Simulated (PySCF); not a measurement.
# C₅H₁₀F₂: runs on many settings

Which settings matter for C₅H₁₀F₂ (`CC(C)CC(F)F`), and how do bad ones show?

The runs use PySCF 2.14.0, with density-fitted response routines of our own; the level of theory stands in each step. All values are computed, except where a source is named. Atoms count from 0, in the outputs and in this text.

2 further runs of the same task are left out: 2 for a known fault of the program. Runs told in other sessions of the task aren't counted.

**1. The molecule as given**

17 atoms, charge 0, multiplicity 1; geometry from: GFN2-xTB.

Bonds of the start (Å): C0–C1 1.53, C1–C2 1.53, C1–C3 1.53, C3–C4 1.52, C4–F5 1.36, C4–F6 1.36, C0–H7 1.09, C0–H8 1.09, C0–H9 1.09, C1–H10 1.09, C2–H11 1.09, C2–H12 1.09, C2–H13 1.09, C3–H14 1.09, C3–H15 1.09, C4–H16 1.10.

**2. NMR shieldings: PBE0/6-311+G(2d,p)**

Job settings and geometry (Å):

```
{"job": {"kind": "nmr", "xc": "PBE0", "basis": "6-311+G(2d,p)", "pop": true, "scf": {"aux": "cc-pvdz-ri", "max_cycle": 54}}, "charge": 0, "multiplicity": 1}
C     -1.536550     1.096473    -0.416762
C     -0.495853     0.221731     0.279304
C     -0.952024    -1.235731     0.278635
C      0.856316     0.399568    -0.422311
C      1.998109    -0.315958     0.277656
F      2.157623     0.135461     1.547435
F      3.172007    -0.062433    -0.358170
H     -2.498507     1.010582     0.081838
H     -1.657415     0.786132    -1.452450
H     -1.236612     2.141459    -0.403540
H     -0.391638     0.556551     1.316576
H     -1.949819    -1.310335     0.703781
H     -0.291015    -1.860691     0.873047
H     -0.983681    -1.625932    -0.736391
H      0.806562     0.022689    -1.445826
H      1.110740     1.461599    -0.459123
H      1.884760    -1.409134     0.326391
```

Method: GIAO PBE0/6-311+G(2d,p) NMR shielding, non-relativistic, gas phase.

Launch:

```sh
$ OMP_NUM_THREADS=1 python probes_run.py task.json out
```

This one command runs all jobs of the session in turn.

What it wrote:

```text
final grid: 132968 points
cycle   1  E = -395.8553005324  dE =  6.689e-01  |g| = 7.362e-01  |ddm| = 3.355e+00
cycle   2  E = -395.7789395997  dE =  7.636e-02  |g| = 1.038e+00  |ddm| = 1.326e+00
cycle   3  E = -395.9536271183  dE = -1.747e-01  |g| = 7.648e-02  |ddm| = 8.141e-01
cycle   4  E = -395.9545500716  dE = -9.230e-04  |g| = 3.537e-02  |ddm| = 1.268e-01
cycle   5  E = -395.9548164641  dE = -2.664e-04  |g| = 5.617e-03  |ddm| = 6.048e-02
cycle   6  E = -395.9548229357  dE = -6.472e-06  |g| = 1.929e-03  |ddm| = 1.959e-02
cycle   7  E = -395.9548237334  dE = -7.977e-07  |g| = 2.877e-04  |ddm| = 2.720e-03
cycle   8  E = -395.9548237503  dE = -1.685e-08  |g| = 9.915e-05  |ddm| = 6.159e-04
cycle   9  E = -395.9548237527  dE = -2.468e-09  |g| = 1.776e-05  |ddm| = 2.072e-04
cycle  10  E = -395.9548237528  dE = -5.366e-11  |g| = 7.956e-06  |ddm| = 2.672e-05
converged SCF energy = -395.9548237528

GIAO shielding tensors (ppm)
atom      isotropic    diamagn.    paramagn.     s11        s22        s33       span
  0 C      163.750     248.017     -84.267    144.461    156.551    190.238     45.776
  1 C      160.921     228.190     -67.269    157.711    160.317    164.736      7.024
  2 C      167.808     248.078     -80.270    152.940    161.217    189.268     36.328
  3 C      142.029     241.864     -99.835    122.786    138.910    164.390     41.604
  4 C       68.394     245.252    -176.858     46.295     72.197     86.691     40.396
  5 F      311.511     460.398    -148.887    213.884    337.225    383.426    169.542
  6 F      307.422     458.751    -151.330    193.883    340.273    388.110    194.227
  7 H       30.885      30.671       0.214     26.781     28.426     37.449     10.668
  8 H       31.303      31.289       0.014     28.267     29.299     36.342      8.075
  9 H       30.903      31.447      -0.545     26.590     28.748     37.372     10.782
 10 H       29.989      27.162       2.827     26.439     28.915     34.613      8.173
 11 H       30.940      30.606       0.333     26.722     28.685     37.412     10.690
 12 H       30.660      31.909      -1.249     25.712     29.689     36.580     10.868
 13 H       31.534      31.533       0.000     28.564     29.254     36.783      8.219
 14 H       30.587      30.214       0.373     27.256     30.714     33.790      6.534
 15 H       29.959      29.287       0.672     25.929     30.134     33.815      7.885
 16 H       25.673      30.264      -4.591     23.103     26.509     27.407      4.303
```

Wall time 45 s (1 thread of Intel Xeon Platinum 8259CL at 2.50GHz, shared host); peak memory 0.77 GiB.

A normal end doesn't make this result sound: the fitting basis cc-pvdz-ri is not made for Coulomb and exchange fitting here.

**3. NMR shieldings: PBE0/def2-SVP in acetone**

The job, as its differences from that of step 2:

```diff
@@ -1,2 +1,2 @@
-{"job": {"kind": "nmr", "xc": "PBE0", "basis": "6-311+G(2d,p)", "pop": true, "scf": {"aux": "cc-pvdz-ri", "max_cycle": 54}}, "charge": 0, "multiplicity": 1}
+{"job": {"kind": "nmr", "xc": "PBE0", "basis": "def2-SVP", "solvent": "acetone", "pop": true, "grid": 4}, "charge": 0, "multiplicity": 1}
 C     -1.536550     1.096473    -0.416762
```

With the program's defaults for keys left out, this is: GIAO PBE0/def2-SVP NMR shielding, non-relativistic, IEF-PCM acetone.

What it wrote:

```text
coarse grid: 13808 points
cycle   1  E = -395.3747870065  dE =  6.061e-01  |g| = 7.177e-01  |ddm| = 3.912e+00
cycle   2  E = -395.3164358792  dE =  5.835e-02  |g| = 9.399e-01  |ddm| = 1.362e+00
cycle   3  E = -395.4719358725  dE = -1.555e-01  |g| = 5.925e-02  |ddm| = 7.849e-01
cycle   4  E = -395.4725380073  dE = -6.021e-04  |g| = 2.706e-02  |ddm| = 7.482e-02
cycle   5  E = -395.4727124525  dE = -1.744e-04  |g| = 3.445e-03  |ddm| = 2.942e-02
cycle   6  E = -395.4727149023  dE = -2.450e-06  |g| = 1.251e-03  |ddm| = 4.748e-03
final grid: 357792 points
cycle   7  E = -395.5291547136  dE = -4.358e-05  |g| = 9.586e-03  |ddm| = 3.344e-02
cycle   8  E = -395.5291448534  dE =  9.860e-06  |g| = 1.197e-02  |ddm| = 2.131e-02
cycle   9  E = -395.5291769836  dE = -3.213e-05  |g| = 8.261e-04  |ddm| = 1.165e-02
cycle  10  E = -395.5291771058  dE = -1.222e-07  |g| = 1.948e-04  |ddm| = 9.183e-04
cycle  11  E = -395.5291771126  dE = -6.833e-09  |g| = 5.016e-05  |ddm| = 1.964e-04
cycle  12  E = -395.5291771131  dE = -5.599e-10  |g| = 1.376e-05  |ddm| = 5.963e-05
converged SCF energy = -395.5291771131

GIAO shielding tensors (ppm)
atom      isotropic    diamagn.    paramagn.     s11        s22        s33       span
  0 C      171.517     245.227     -73.710    152.883    166.063    195.605     42.722
  1 C      170.648     246.249     -75.601    166.724    170.444    174.776      8.052
  2 C      176.039     246.929     -70.890    163.044    169.705    195.368     32.324
  3 C      151.931     250.837     -98.906    132.390    149.560    173.843     41.453
  4 C       78.043     245.534    -167.491     54.516     82.072     97.540     43.024
  5 F      340.332     472.444    -132.112    252.749    353.212    415.035    162.287
  6 F      336.395     465.843    -129.448    234.137    356.214    418.834    184.696
  7 H       30.754      29.900       0.854     26.474     28.300     37.487     11.013
  8 H       31.048      31.014       0.035     27.808     29.122     36.215      8.407
  9 H       30.788      30.414       0.373     26.273     28.671     37.419     11.146
 10 H       30.103      33.184      -3.081     26.390     28.941     34.978      8.588
 11 H       30.847      30.593       0.254     26.455     28.578     37.508     11.053
 12 H       30.546      31.820      -1.275     25.459     29.580     36.598     11.139
 13 H       31.258      31.941      -0.684     28.083     29.003     36.687      8.604
 14 H       30.342      32.994      -2.653     26.885     30.300     33.841      6.956
 15 H       29.949      32.163      -2.215     25.696     30.154     33.996      8.300
 16 H       25.570      30.361      -4.791     22.776     26.342     27.592      4.817
```

Wall time 44 s (1 thread of Intel Xeon Platinum 8259CL at 2.50GHz, shared host); peak memory 0.88 GiB.

No reference compound was run at this level, so shieldings alone are listed. Atoms listed in one row are averaged.

```csv
atoms,environment,σ (ppm)
C4,sp3 CH bonded to 2 F,78.0
C3,sp3 CH2,151.9
C1,sp3 CH,170.6
"C0, C2",methyl carbon,173.8
H16,hydrogen on an sp3 CH bonded to 2 F,25.57
H10,hydrogen on an sp3 CH,30.10
"H14, H15",hydrogen on an sp3 CH2,30.15
"H7, H8, H9, H11, H12, H13",hydrogen on a methyl carbon,30.87
"F5, F6",fluorine of a CF2 group,338.4
```

Charges from the same density, by scheme (e):

```csv
atoms,Mulliken,IAO,Hirshfeld,ESP fit
"C0, C2",-0.03,-0.41,-0.12,-0.55
C1,-0.25,-0.09,-0.01,0.49
C3,-0.08,-0.29,-0.08,-0.44
C4,0.43,0.45,0.15,0.45
"F5, F6",-0.25,-0.32,-0.12,-0.26
```

Mayer bond orders: C0–C1 1.07, C1–C2 1.05, C1–C3 1.03, C3–C4 1.04, C4–F5 1.03, C4–F6 1.03.

**4. J couplings: BHandHLYP/pcseg-1**

The job, as its differences from that of step 3:

```diff
@@ -1,2 +1,2 @@
-{"job": {"kind": "nmr", "xc": "PBE0", "basis": "def2-SVP", "solvent": "acetone", "pop": true, "grid": 4}, "charge": 0, "multiplicity": 1}
+{"job": {"kind": "j", "xc": "BHandHLYP", "basis": "pcseg-1"}, "charge": 0, "multiplicity": 1}
 C     -1.536550     1.096473    -0.416762
```

With the program's defaults for keys left out, this is: BHandHLYP/pcseg-1 indirect spin-spin coupling, non-relativistic, gas phase.

What it wrote:

```text
coarse grid: 13808 points
cycle   1  E = -395.8292900210  dE =  8.333e-01  |g| = 6.669e-01  |ddm| = 3.660e+00
cycle   2  E = -395.8379042784  dE = -8.614e-03  |g| = 6.929e-01  |ddm| = 8.622e-01
cycle   3  E = -395.9187251848  dE = -8.082e-02  |g| = 5.108e-02  |ddm| = 4.514e-01
cycle   4  E = -395.9191374214  dE = -4.122e-04  |g| = 2.460e-02  |ddm| = 5.198e-02
cycle   5  E = -395.9192728856  dE = -1.355e-04  |g| = 3.452e-03  |ddm| = 2.491e-02
cycle   6  E = -395.9192758739  dE = -2.988e-06  |g| = 8.765e-04  |ddm| = 4.160e-03
final grid: 132968 points
cycle   7  E = -395.9620360371  dE = -2.131e-05  |g| = 4.412e-03  |ddm| = 1.604e-02
cycle   8  E = -395.9620364946  dE = -4.574e-07  |g| = 4.419e-03  |ddm| = 7.576e-03
cycle   9  E = -395.9620406067  dE = -4.112e-06  |g| = 3.036e-04  |ddm| = 3.547e-03
cycle  10  E = -395.9620406217  dE = -1.505e-08  |g| = 1.397e-04  |ddm| = 3.465e-04
cycle  11  E = -395.9620406256  dE = -3.868e-09  |g| = 2.048e-05  |ddm| = 1.301e-04
cycle  12  E = -395.9620406257  dE = -9.857e-11  |g| = 5.766e-06  |ddm| = 2.535e-05
converged SCF energy = -395.9620406257

Indirect spin-spin couplings (Hz)
  i      j    bonds     total        FC       PSO       DSO        SD
  0 C    1 C    1     50.958    51.058    -0.317     0.217         -
  0 C    2 C    2     -1.390    -1.230    -0.167     0.007         -
  0 C    3 C    2     -0.258    -0.130    -0.166     0.038         -
  0 C    4 C    3      5.768     5.737     0.066    -0.034         -
  0 C    6 F    4      0.815     0.673     0.204    -0.200     0.138
  0 C    7 H    1    142.468   140.964     0.832     0.672         -
  0 C    8 H    1    141.388   139.874     0.810     0.704         -
  0 C    9 H    1    142.822   141.316     0.826     0.679         -
  0 C   10 H    2     -4.085    -4.070     0.083    -0.098         -
  0 C   11 H    3      3.078     3.034    -0.005     0.050         -
  0 C   12 H    3      9.686     9.839     0.280    -0.433         -
  0 C   13 H    3      1.970     1.966     0.014    -0.011         -
  0 C   14 H    3      1.956     1.928    -0.020     0.048         -
  0 C   15 H    3      2.704     2.629    -0.051     0.126         -
  1 C    2 C    1     49.281    49.375    -0.317     0.224         -
  1 C    3 C    1     50.164    50.395    -0.505     0.273         -
  1 C    4 C    2      0.045     0.057    -0.099     0.087         -
  1 C    5 F    3      1.903     2.224    -0.415     0.132    -0.037
  1 C    6 F    3     13.271    13.041    -0.130    -0.248     0.608
  1 C    7 H    2     -2.679    -2.748     0.149    -0.080         -
  1 C    8 H    2     -4.204    -4.265     0.123    -0.062         -
  1 C    9 H    2     -2.840    -2.907     0.146    -0.079         -
  1 C   10 H    1    150.429   148.840     0.439     1.150         -
  1 C   11 H    2     -3.328    -3.423     0.156    -0.061         -
  1 C   12 H    2     -2.871    -2.933     0.112    -0.049         -
  1 C   13 H    2     -3.967    -4.035     0.119    -0.050         -
  1 C   14 H    2     -4.033    -4.143     0.086     0.024         -
  1 C   15 H    2     -3.427    -3.545     0.071     0.047         -
  1 C   16 H    3      0.422     0.338    -0.018     0.102         -
  2 C    3 C    2     -1.537    -1.419    -0.150     0.032         -
  2 C    4 C    3      1.532     1.539    -0.067     0.060         -
  2 C    5 F    4     -0.177    -0.283     0.198    -0.036    -0.056
  2 C    6 F    4     -0.521    -0.465     0.166    -0.191    -0.030
  2 C    7 H    3      2.296     2.270     0.005     0.022         -
  2 C    8 H    3      2.645     2.625    -0.001     0.021         -
  2 C    9 H    3      9.268     9.429     0.282    -0.443         -
  2 C   10 H    2     -3.211    -3.235     0.101    -0.077         -
  2 C   11 H    1    143.277   141.756     0.825     0.697         -
  2 C   12 H    1    140.133   138.540     0.854     0.739         -
  2 C   13 H    1    140.092   138.544     0.812     0.736         -
  2 C   14 H    3      2.647     2.573    -0.006     0.080         -
  2 C   15 H    3      7.187     7.328     0.268    -0.409         -
  2 C   16 H    4      0.234     0.091    -0.178     0.321         -
  3 C    4 C    1     61.746    62.829    -1.415     0.331         -
  3 C    5 F    2     24.713    25.715    -2.074     0.051     1.020
  3 C    6 F    2     22.766    25.999    -3.862     0.045     0.584
  3 C    7 H    3      9.388     9.510     0.251    -0.373         -
  3 C    8 H    3      2.290     2.212    -0.046     0.124         -
  3 C    9 H    3      2.161     2.083    -0.057     0.135         -
  3 C   10 H    2     -3.550    -3.630     0.015     0.064         -
  3 C   11 H    3      7.837     7.974     0.239    -0.375         -
  3 C   12 H    3      0.877     0.867    -0.044     0.054         -
  3 C   13 H    3      2.961     2.901    -0.077     0.137         -
  3 C   14 H    1    146.787   145.201     0.501     1.085         -
  3 C   15 H    1    149.147   147.590     0.457     1.100         -
  3 C   16 H    2      6.177     6.261    -0.060    -0.024         -
  4 C    5 F    1   -189.370  -196.390    -7.153     1.149    13.024
  4 C    6 F    1   -186.649  -196.154    -5.337     1.121    13.721
  4 C    7 H    4      2.308     2.348     0.186    -0.226         -
  4 C    8 H    4     -0.205    -0.202     0.122    -0.125         -
  4 C    9 H    4     -0.173    -0.175     0.115    -0.113         -
  4 C   10 H    3      1.803     1.673    -0.096     0.226         -
  4 C   11 H    4      0.279     0.319     0.143    -0.183         -
  4 C   12 H    4      0.618     0.418    -0.256     0.456         -
  4 C   14 H    2     -1.246    -1.315    -0.146     0.215         -
  4 C   15 H    2     -7.962    -7.996    -0.156     0.190         -
  4 C   16 H    1    194.833   194.127    -0.777     1.483         -
  5 F    6 F    2    379.549   189.706   113.969    -0.391    76.265
  5 F    7 H    5     -0.267    -0.089     0.528    -0.693    -0.013
  5 F    8 H    5      1.154     1.441     0.688    -0.926    -0.049
  5 F   10 H    4      1.783     1.326    -0.768     1.452    -0.228
  5 F   12 H    5      1.064     0.174     0.561     0.583    -0.254
  5 F   14 H    3     31.178    33.516    -0.219    -1.948    -0.170
  5 F   15 H    3      6.929     6.963     0.226     0.105    -0.365
  5 F   16 H    2     64.766    68.123     0.816    -0.656    -3.516
  6 F    7 H    5      1.946     2.165     0.717    -1.012     0.075
  6 F    9 H    5     -0.156    -0.010     0.437    -0.551    -0.033
  6 F   10 H    4     -1.953    -1.035     0.312    -1.125    -0.105
  6 F   13 H    5      0.183     0.238     0.526    -0.529    -0.053
  6 F   14 H    3      2.227     1.421     1.099     0.124    -0.417
  6 F   15 H    3      8.163     8.985    -0.532     0.218    -0.507
  6 F   16 H    2     59.588    62.926     0.889    -0.711    -3.516
  7 H    8 H    2    -13.624   -13.078     1.963    -2.509         -
  7 H    9 H    2    -13.847   -13.274     1.993    -2.566         -
  7 H   10 H    3      2.736     2.775     0.180    -0.218         -
  7 H   11 H    4      0.258    -0.206    -1.007     1.472         -
  7 H   12 H    4     -0.512    -0.045     0.944    -1.412         -
  7 H   13 H    4     -0.445    -0.218     0.428    -0.655         -
  7 H   14 H    4     -0.678    -0.209     0.989    -1.457         -
  7 H   15 H    4     -0.218     0.219     0.923    -1.360         -
  7 H   16 H    5     -0.337    -0.056     0.700    -0.981         -
  8 H    9 H    2    -13.516   -12.980     1.952    -2.487         -
  8 H   10 H    3     10.763    11.698     1.750    -2.685         -
  8 H   11 H    4     -0.383    -0.236     0.255    -0.402         -
  8 H   12 H    4     -0.701    -0.184     1.055    -1.571         -
  8 H   13 H    4      0.209    -0.181    -0.841     1.231         -
  8 H   14 H    4      0.335    -0.161    -0.986     1.481         -
  8 H   15 H    4     -0.263    -0.208     0.131    -0.186         -
  8 H   16 H    5     -0.168     0.009     0.468    -0.645         -
  9 H   10 H    3      2.505     2.529     0.160    -0.184         -
  9 H   11 H    4     -0.277     0.226     1.023    -1.527         -
  9 H   12 H    4      2.357     2.902     1.224    -1.768         -
  9 H   13 H    4     -0.771    -0.257     1.048    -1.562         -
  9 H   14 H    4     -0.350    -0.214     0.299    -0.435         -
  9 H   15 H    4      0.451    -0.155    -1.225     1.831         -
  9 H   16 H    5     -0.291     0.046     0.800    -1.138         -
 10 H   11 H    3      1.865     1.936     0.240    -0.311         -
 10 H   12 H    3      3.288     3.227    -0.011     0.073         -
 10 H   13 H    3     10.354    11.268     1.732    -2.646         -
 10 H   14 H    3      9.511    10.386     1.660    -2.536         -
 10 H   15 H    3      1.923     1.838     0.033     0.051         -
 10 H   16 H    4     -0.211    -0.115     0.216    -0.313         -
 11 H   12 H    2    -14.320   -13.829     1.884    -2.375         -
 11 H   13 H    2    -14.011   -13.487     1.904    -2.428         -
 11 H   14 H    4     -0.660    -0.223     0.945    -1.383         -
 11 H   15 H    4      1.080     1.599     1.176    -1.695         -
 11 H   16 H    5     -0.251    -0.060     0.513    -0.703         -
 12 H   13 H    2    -12.871   -12.382     1.867    -2.357         -
 12 H   14 H    4     -0.359    -0.209     0.321    -0.471         -
 12 H   15 H    4     -0.973    -0.444     1.052    -1.581         -
 12 H   16 H    5      0.829    -0.196    -2.041     3.067         -
 13 H   14 H    4      0.369    -0.205    -1.109     1.683         -
 13 H   15 H    4     -0.619    -0.175     0.947    -1.391         -
 13 H   16 H    5      0.340     0.032    -0.554     0.861         -
 14 H   15 H    2    -14.282   -14.076     1.407    -1.613         -
 14 H   16 H    3      0.834     0.720     0.075     0.039         -
 15 H   16 H    3      7.688     8.650     1.713    -2.675         -
```

Wall time 36 s (1 thread of Intel Xeon Platinum 8259CL at 2.50GHz, shared host); peak memory 0.83 GiB.

This basis has no tight s functions, so the Fermi-contact terms are rough.

Beyond four bonds or across contacts, the largest of 1 Hz or more: F6–H7 1.9 Hz, F5–H8 1.2 Hz, F5–H12 1.1 Hz.

Couplings of 1 Hz or more over one to four bonds, nine at most for each number, with means over like pairs (isotopes 13C, 19F, 1H):

```csv
pair,bonds,J (Hz),Fermi contact (Hz),dihedral (°)
C4–H16,1,194.8,194.1,–
C4–F5,1,-188.0,-196.3,–
C1–H10,1,150.4,148.8,–
C3–H14,1,148.0,146.4,–
C0–H7,1,141.7,140.2,–
C3–C4,1,61.7,62.8,–
C1–C3,1,50.2,50.4,–
C0–C1,1,50.1,50.2,–
F5–F6,2,379.5,189.7,–
F5–H16,2,62.2,65.5,–
C3–F5,2,23.7,25.9,–
H14–H15,2,-14.3,-14.1,–
H7–H8,2,-13.7,-13.2,–
C3–H16,2,6.2,6.3,–
C4–H14,2,-4.6,-4.7,–
C1–H14,2,-3.7,-3.8,–
C0–H10,2,-3.6,-3.7,–
F5–H14,3,19.7,21.3,–
C1–F5,3,7.6,7.6,–
H10–H14,3,5.7,6.1,–
H7–H10,3,5.3,5.6,–
C0–H11,3,4.8,4.9,–
F5–H15,3,4.6,4.2,61
H14–H16,3,4.3,4.7,–
C3–H7,3,4.3,4.3,–
C0–C4,3,3.6,3.6,–
```

Where two rows join the same classes of atoms, they are different kinds of pair (such as cis and trans), each a mean over its own pairs alone.

Means hide unlike values in this fixed geometry: C4–H14 from -8.0 to -1.2 Hz; F5–H14 from 8.2 to 31.2 Hz; C1–F5 from 1.9 to 13.3 Hz. They hold only if the pairs exchange fast.

The spin-dipole term was solved for some atoms only; pairs without it lack that part.

(Continued in part 2 of 2.)
